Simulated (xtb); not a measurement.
# CH8SiSn (SMILES [CH3][SnH2][SiH3]) at 4 levels

We compute a comparison of 4 runs (GFN-FF, GFN2-xTB, GFN0-xTB, GFN1-xTB) of CH8SiSn. 

The results are computed with xtb 6.7.1.

6 further runs of the same task are left out: 3 that didn't finish, 3 set aside as unsound or not needed.

**1. The system as given**

CH8SiSn has 11 atoms, charge 0, and is taken as a singlet. SMILES: `[CH3][SnH2][SiH3]`. Geometry: relaxed at PBE0-D4/def2-TZVP.

Bond lengths: C1–Sn2 2.145 Å, Sn2–Si3 2.564 Å, C1–H4 1.090 Å, C1–H5 1.090 Å, C1–H6 1.090 Å, Sn2–H7 1.713 Å, Sn2–H8 1.713 Å, Si3–H9 1.488 Å, Si3–H10 1.487 Å, Si3–H11 1.488 Å. Some angles: C1–Sn2–Si3 110.9°, C1–Sn2–H7 109.0°, C1–Sn2–H8 109.0°, Si3–Sn2–H7 110.1°, Si3–Sn2–H8 110.1°, Sn2–C1–H4 109.8°, Sn2–C1–H5 109.9°, Sn2–C1–H6 109.9°, Sn2–Si3–H9 110.2°, Sn2–Si3–H10 111.1°.

**2. Energy and forces at GFN-FF (run 1)**

.CHRG reads:

```
0
```

.UHF reads:

```
0
```

input.xyz reads:

```xyz
11
CH8SiSn
C     -1.289500     1.393700    -0.373200
Sn    -0.119400    -0.334700    -0.869700
Si     1.343300    -1.047400     1.112100
H     -1.901100     1.683200    -1.227800
H     -1.940900     1.170800     0.471600
H     -0.633500     2.222600    -0.107800
H     -1.170700    -1.611100    -1.315700
H      0.862000     0.026400    -2.226200
H      0.492700    -1.368100     2.290300
H      2.154700    -2.247800     0.775800
H      2.267600     0.055500     1.491400
```

Run with:

```sh
$ xtb input.xyz --gfnff --grad > xtb.out 2> xtb.err
```

Log:

```text
* xtb version 6.7.1
[...]
         ::                     SUMMARY                     ::
         :::::::::::::::::::::::::::::::::::::::::::::::::::::
         :: total energy              -1.039430347801 Eh    ::
         :: gradient norm              0.018087898077 Eh/a0 ::
         ::.................................................::
         :: bond energy               -1.085327722702 Eh    ::
         :: angle energy               0.011836907961 Eh    ::
         :: torsion energy             0.000001537150 Eh    ::
         :: repulsion energy           0.047271261892 Eh    ::
         :: electrostat energy        -0.008310313854 Eh    ::
         :: dispersion energy         -0.004883317476 Eh    ::
         :: HB energy                  0.000000000000 Eh    ::
         :: XB energy                  0.000000000000 Eh    ::
         :: bonded atm energy         -0.000018700771 Eh    ::
         :: external energy            0.000000000000 Eh    ::
         :: add. restraining           0.000000000000 Eh    ::
         :: total charge               0.000000000000 e     ::
[...]
molecular dipole:
                 x           y           z       tot (Debye)
 q only:       -0.037      -0.005      -0.092       0.252
           -------------------------------------------------
          | TOTAL ENERGY               -1.039430347801 Eh   |
          | GRADIENT NORM               0.018087898077 Eh/α |
           -------------------------------------------------
########################################################################
[WARNING] Runtime exception occurred
-1- gfnff_setup: Could not read topology file.
########################################################################
[...]
```

Standard error:

```text
normal termination of xtb
```

It took 0.022 s on 1 thread of Intel Xeon 6975P-C (Granite Rapids), shared host.

**3. Energy and gradient at GFN2-xTB (run 2)**

.CHRG is that of step 2.

.UHF is that of step 2.

coord reads:

```
$coord
     -2.436801837705      2.633711299891     -0.705245789710  c
     -0.225633299280     -0.632491333912     -1.643494810587  sn
      2.538469103210     -1.979299142933      2.101564423196  si
     -3.592558335526      3.180787012970     -2.320205735816  h
     -3.667769435286      2.212491346712      0.891194840374  h
     -1.197141499950      4.200105284593     -0.203712476235  h
     -2.212302374099     -3.044537759385     -2.486312662170  h
      1.628943919427      0.049888769690     -4.206908298642  h
      0.931068061603     -2.585334311101      4.328039743230  h
      4.071792880731     -4.247726382934      1.466049527485  h
      4.285142960201      0.104879799917      2.818337542267  h
$end
```

Run with:

```sh
$ xtb coord --json --gfn 2 --grad > run.log 2> xtb.err
```

Log, shortened:

```text
* xtb version 6.7.1
[...]
          :  # basis functions                  32          :
[...]
          :  # electrons                        20          :
[...]
          :  Hamiltonian                  GFN2-xTB          :
[...]
          :  net charge                          0          :
          :  unpaired electrons                  0          :
[...]
   *** convergence criteria satisfied after 12 iterations ***
[...]
         ::                     SUMMARY                     ::
         :::::::::::::::::::::::::::::::::::::::::::::::::::::
         :: total energy             -10.016545819235 Eh    ::
         :: gradient norm              0.030741179131 Eh/a0 ::
         :: HOMO-LUMO gap              4.386084364634 eV    ::
         ::.................................................::
         :: SCC energy               -10.102826704063 Eh    ::
         :: -> isotropic ES            0.012122318370 Eh    ::
         :: -> anisotropic ES          0.004070987674 Eh    ::
         :: -> anisotropic XC          0.006154774992 Eh    ::
         :: -> dispersion             -0.006164518785 Eh    ::
         :: repulsion energy           0.086280884827 Eh    ::
         :: add. restraining           0.000000000000 Eh    ::
         :: total charge              -0.000000000000 e     ::
         :::::::::::::::::::::::::::::::::::::::::::::::::::::
[...]
        10        2.0000           -0.3815734             -10.3831 (HOMO)
        11                         -0.2203878              -5.9971 (LUMO)
[...]
molecular dipole:
                 x           y           z       tot (Debye)
 q only:        0.289      -0.136       0.401
   full:        0.094       0.222       0.610       1.668
molecular quadrupole (traceless):
[...]
          | TOTAL ENERGY              -10.016545819235 Eh   |
          | GRADIENT NORM               0.030741179131 Eh/α |
          | HOMO-LUMO GAP               4.386084364634 eV   |
           -------------------------------------------------
[...]
```

Standard error:

```text
normal termination of xtb
```

Run time: 0.03 s. Hardware: 1 thread of Intel Xeon 6975P-C (Granite Rapids), shared host.

**4. Energy and forces at GFN0-xTB (run 3)**

.CHRG is that of step 3.

.UHF is that of step 3.

mol.xyz reads:

```xyz
11
start
C     -1.28950000     1.39370000    -0.37320000
Sn    -0.11940000    -0.33470000    -0.86970000
Si     1.34330000    -1.04740000     1.11210000
H     -1.90110000     1.68320000    -1.22780000
H     -1.94090000     1.17080000     0.47160000
H     -0.63350000     2.22260000    -0.10780000
H     -1.17070000    -1.61110000    -1.31570000
H      0.86200000     0.02640000    -2.22620000
H      0.49270000    -1.36810000     2.29030000
H      2.15470000    -2.24780000     0.77580000
H      2.26760000     0.05550000     1.49140000
```

Run with:

```sh
$ xtb mol.xyz --gfn 0 --grad > run.log
```

Log, shortened:

```text
* xtb version 6.7.1
[...]
          :  # basis functions                  40          :
[...]
          :  # electrons                        20          :
[...]
 Zeroth order Hamiltonian       ...        0 min,  0.000 sec ( 10.354%)
[...]
         ::                     SUMMARY                     ::
         :::::::::::::::::::::::::::::::::::::::::::::::::::::
         :: total energy             -10.844185229518 Eh    ::
         :: gradient norm              0.035558975217 Eh/a0 ::
         :: HOMO-LUMO gap              4.680423215694 eV    ::
         ::.................................................::
         :: H0 energy                -10.905852475269 Eh    ::
         :: repulsion energy           0.107241504326 Eh    ::
         :: electrostat energy        -0.043206884971 Eh    ::
         :: -> Gsolv                   0.000000000000 Eh    ::
         ::    -> Gsasa                0.000000000000 Eh    ::
         ::    -> Gshift               0.000000000000 Eh    ::
         :: dispersion energy         -0.002367373604 Eh    ::
         :: short-range corr.          0.000000000000 Eh    ::
         :: add. restraining           0.000000000000 Eh    ::
         :: total charge              -0.000000000000 e     ::
         :::::::::::::::::::::::::::::::::::::::::::::::::::::
[...]
        10        2.0000           -0.4180326             -11.3752 (HOMO)
        11                         -0.2460302              -6.6948 (LUMO)
[...]
          | TOTAL ENERGY              -10.844185229518 Eh   |
          | GRADIENT NORM               0.035558975217 Eh/α |
          | HOMO-LUMO GAP               4.680423215694 eV   |
           -------------------------------------------------
[...]
```

Standard error:

```text
normal termination of xtb
```

Run time: 0.03 s. Hardware: 1 thread of Intel Xeon 6975P-C (Granite Rapids), shared host.

**5. Energy and forces at GFN1-xTB (run 4)**

coord is that of step 3.

Run with:

```sh
$ xtb coord --grad --gfn 1 --json | tee xtb.out
```

Log:

```text
* xtb version 6.7.1
[...]
          :  # basis functions                  40          :
[...]
          :  # electrons                        20          :
[...]
          :  Hamiltonian                  GFN1-xTB          :
[...]
          :  net charge                          0          :
          :  unpaired electrons                  0          :
[...]
   *** convergence criteria satisfied after 10 iterations ***
[...]
         ::                     SUMMARY                     ::
         :::::::::::::::::::::::::::::::::::::::::::::::::::::
         :: total energy             -10.753277793230 Eh    ::
         :: gradient norm              0.028779527421 Eh/a0 ::
         :: HOMO-LUMO gap              4.707660686566 eV    ::
         ::.................................................::
         :: SCC energy               -10.839033560023 Eh    ::
         :: -> electrostatic           0.005514650681 Eh    ::
         :: repulsion energy           0.089111540098 Eh    ::
         :: dispersion energy         -0.003355773305 Eh    ::
         :: halogen bond corr.         0.000000000000 Eh    ::
         :: add. restraining           0.000000000000 Eh    ::
         :: total charge               0.000000000000 e     ::
         :::::::::::::::::::::::::::::::::::::::::::::::::::::
[...]
        10        2.0000           -0.4156967             -11.3117 (HOMO)
        11                         -0.2426933              -6.6040 (LUMO)
[...]
     #   Z sym  total        # sym  WBO       # sym  WBO       # sym  WBO
 ---------------------------------------------------------------------------
     1   6 c    3.994 --     4 h    0.995     5 h    0.995     6 h    0.995
                             2 sn   0.712     3 si   0.144
     2  50 sn   2.904 --     8 h    0.746     7 h    0.746     1 c    0.712
                             3 si   0.674
     3  14 si   3.850 --    11 h    0.932     9 h    0.932    10 h    0.931
                             2 sn   0.674     1 c    0.144     8 h    0.114
                             7 h    0.114
     4   1 h    1.000 --     1 c    0.995
     5   1 h    1.000 --     1 c    0.995
     6   1 h    1.000 --     1 c    0.995
     7   1 h    1.000 --     2 sn   0.746     3 si   0.114
     8   1 h    1.000 --     2 sn   0.746     3 si   0.114
     9   1 h    0.991 --     3 si   0.932
[...]
          | TOTAL ENERGY              -10.753277793230 Eh   |
          | GRADIENT NORM               0.028779527421 Eh/α |
          | HOMO-LUMO GAP               4.707660686566 eV   |
           -------------------------------------------------
[...]
```

Standard error:

```text
normal termination of xtb
```

Run time: 0.038 s. Hardware: 1 thread of Intel Xeon 6975P-C (Granite Rapids), shared host.

**6. Overview of the runs**

| run | level | energy (Eh) | dipole moment (D) | dispersion energy (kJ/mol) | largest force (eV/Å) | wall time |
| --- | --- | --- | --- | --- | --- | --- |
| 1 | GFN-FF | -1.039430 | 0.25 | -12.82 | 0.482 | 0.022 s |
| 2 | GFN2-xTB | -10.016546 | 1.67 | -16.18 | 1.040 | 0.03 s |
| 3 | GFN0-xTB | -10.844185 | 1.73 | -6.22 | 1.441 | 0.03 s |
| 4 | GFN1-xTB | -10.753278 | 0.75 | -8.81 | 0.785 | 0.038 s |

**7. Summary of results**

| quantity | value |
| --- | --- |
| run 4: total energy | -10.75328 Eh |
| run 4: dipole moment | 0.75 D |
| run 4: HOMO energy | -11.31 eV |
| run 4: LUMO energy | -6.60 eV |
| run 4: HOMO–LUMO gap | 4.71 eV |
| run 4: dispersion energy | -8.81 kJ/mol |
| run 4: largest force on an atom | 0.785 eV/Å |

What this shows: The dipole moment (its size) runs from 0.25 D (GFN-FF) to 1.73 D (GFN0-xTB). The two dipoles point in opposite directions. Over runs 2, 3, 4 the HOMO–LUMO gap runs from 4.39 eV (GFN2-xTB) to 4.71 eV (GFN1-xTB). Force-field and semi-empirical energies have zeros of their own, so their totals don't compare. All runs together took 0.12 s, the longest 0.038 s.
